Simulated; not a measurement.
**ClFGe: atomisation energy**

How much energy holds ClFGe together? A script is to give an atomisation energy; the system is ClFGe. SMILES: [F][Ge][Cl].

All numbers are computed with an electronic-structure code through its Python package. Level of theory: CCSD(T)/cc-pVDZ.

## (1) The system

Bond lengths: F1–Ge2 1.745 Å, Ge2–Cl3 2.141 Å. Angles: F1–Ge2–Cl3 107.8°.

No structure file is read: the coordinates are typed or built in the script.

## (2) Script

Input file tae_clfge.py:

```python
"""Energy to split ClFGe into its atoms."""

from collections import Counter

import dft as az


def total_energy(molecule, charge=0, unpaired=0):
    calc = molecule.calculation().basis(gaussian="cc-pVDZ").correlation("ccsd_t")
    if charge:
        calc = calc.charge(charge)
    if unpaired:
        calc = calc.spin("collinear", total=unpaired)
    return calc.run(threads=1, pin="off").report["free_energy_ev"]

geometry_ang = [
    ("F", (0.0584, 1.5053, 0.1869)),
    ("Ge", (-0.6815, 0.0251, -0.3673)),
    ("Cl", (0.6122, -1.5952, 0.1672)),
]
clfge = az.Crystal.molecule()
for symbol, xyz in geometry_ang:
    clfge = clfge.atom(symbol, xyz)

# Hund ground states
unpaired = {"F": 1, "Ge": 2, "Cl": 1}
counts = Counter(site.symbol for site in clfge.cartesian_sites)
atom_energy = {s: total_energy(az.Crystal.molecule().atom(s, (0, 0, 0)), 0, unpaired[s]) for s in counts}
whole = total_energy(clfge, 0, 0)
for s, e in atom_energy.items():
    print(f"{s:2s} x{counts[s]}  {e:14.5f} eV")
print(f"ClFGe: {whole:.5f} eV")
split = sum(counts[s] * e for s, e in atom_energy.items()) - whole
print(f"atomisation energy (no zero-point term): {96.485332 * split:.1f} kJ/mol, {split / sum(counts.values()):.3f} eV an atom")
```

## (3) The input behind the calls

The package turns the script's settings into the engine's input (first run):

```yaml
crystal:
  periodic: [false, false, false]
  atoms:
    - { symbol: F, position_ang: [0.0, 0.0, 0.0] }
basis:
  gaussian:
    orbitals: cc-pVDZ
magnetization:
  spin_polarized: true
  initial_magnetization: 1.0
correlation:
  method: ccsd_t
```

## (4) Launch

On the command line:

```
> python tae_clfge.py
```

The log of the run:

```text
F  x1     -2708.28324 eV
Ge x1    -56473.54335 eV
Cl x1    -12506.32290 eV
ClFGe: -71696.53294 eV
atomisation energy (no zero-point term): 808.9 kJ/mol, 2.794 eV an atom
```

It took 2.8 s on 1 thread of Arm Neoverse V1, shared host; peak memory 0.18 GiB.

## (5) What changed from run to run

The engine's inputs for the other runs:

Run 2, against run 1:

```diff
@@ -4 +4 @@
-    - { symbol: F, position_ang: [0.0, 0.0, 0.0] }
+    - { symbol: Ge, position_ang: [0.0, 0.0, 0.0] }
@@ -10 +10 @@
-  initial_magnetization: 1.0
+  initial_magnetization: 2.0
```

Run 3, against run 1:

```diff
@@ -4 +4 @@
-    - { symbol: F, position_ang: [0.0, 0.0, 0.0] }
+    - { symbol: Cl, position_ang: [0.0, 0.0, 0.0] }
```

Run 4, against run 1:

```diff
@@ -4 +4,3 @@
-    - { symbol: F, position_ang: [0.0, 0.0, 0.0] }
+    - { symbol: F, position_ang: [0.0584, 1.5053, 0.1869] }
+    - { symbol: Ge, position_ang: [-0.6815, 0.0251, -0.3673] }
+    - { symbol: Cl, position_ang: [0.6122, -1.5952, 0.1672] }
@@ -8,3 +9,0 @@
-magnetization:
-  spin_polarized: true
-  initial_magnetization: 1.0
```

Lines on the test bed's own set-up are left out of the output.

## (6) The runs side by side

From the records of these 4 runs:

```
run  system  unpaired or total moment  energy (eV)  <S²>  iterations in all  CPU time (s)
  1       F                         1   -2708.2832  0.75                 66           0.2
  2      Ge                         2  -56473.5433  2.01                 63          0.43
  3      Cl                         1  -12506.3229  0.76                 82          0.23
  4   ClFGe                   not set  -71696.5329  0.00                 25           1.5
```

Totals carry meaning only in balanced differences at one level of theory.

## (7) Results

| quantity | value |
| --- | --- |
| atomisation energy, no zero point | 808.9 kJ/mol |
| runs compared | 4 |

Zero-point motion and spin-orbit terms of the atoms are left out, and both would lower it. 808.9 kJ/mol from the electronic energies, without the zero-point term. The geometry is a force-field or estimated start, not a minimum of this method, and the basis set is short of its limit. All parts are taken at fixed geometry, without zero-point energy. In double-zeta sets correlated atomisation energies come out some 10 to 15 % low. For Al to Cl the sets with a tight d function, cc-pV(X+d)Z, are usual.
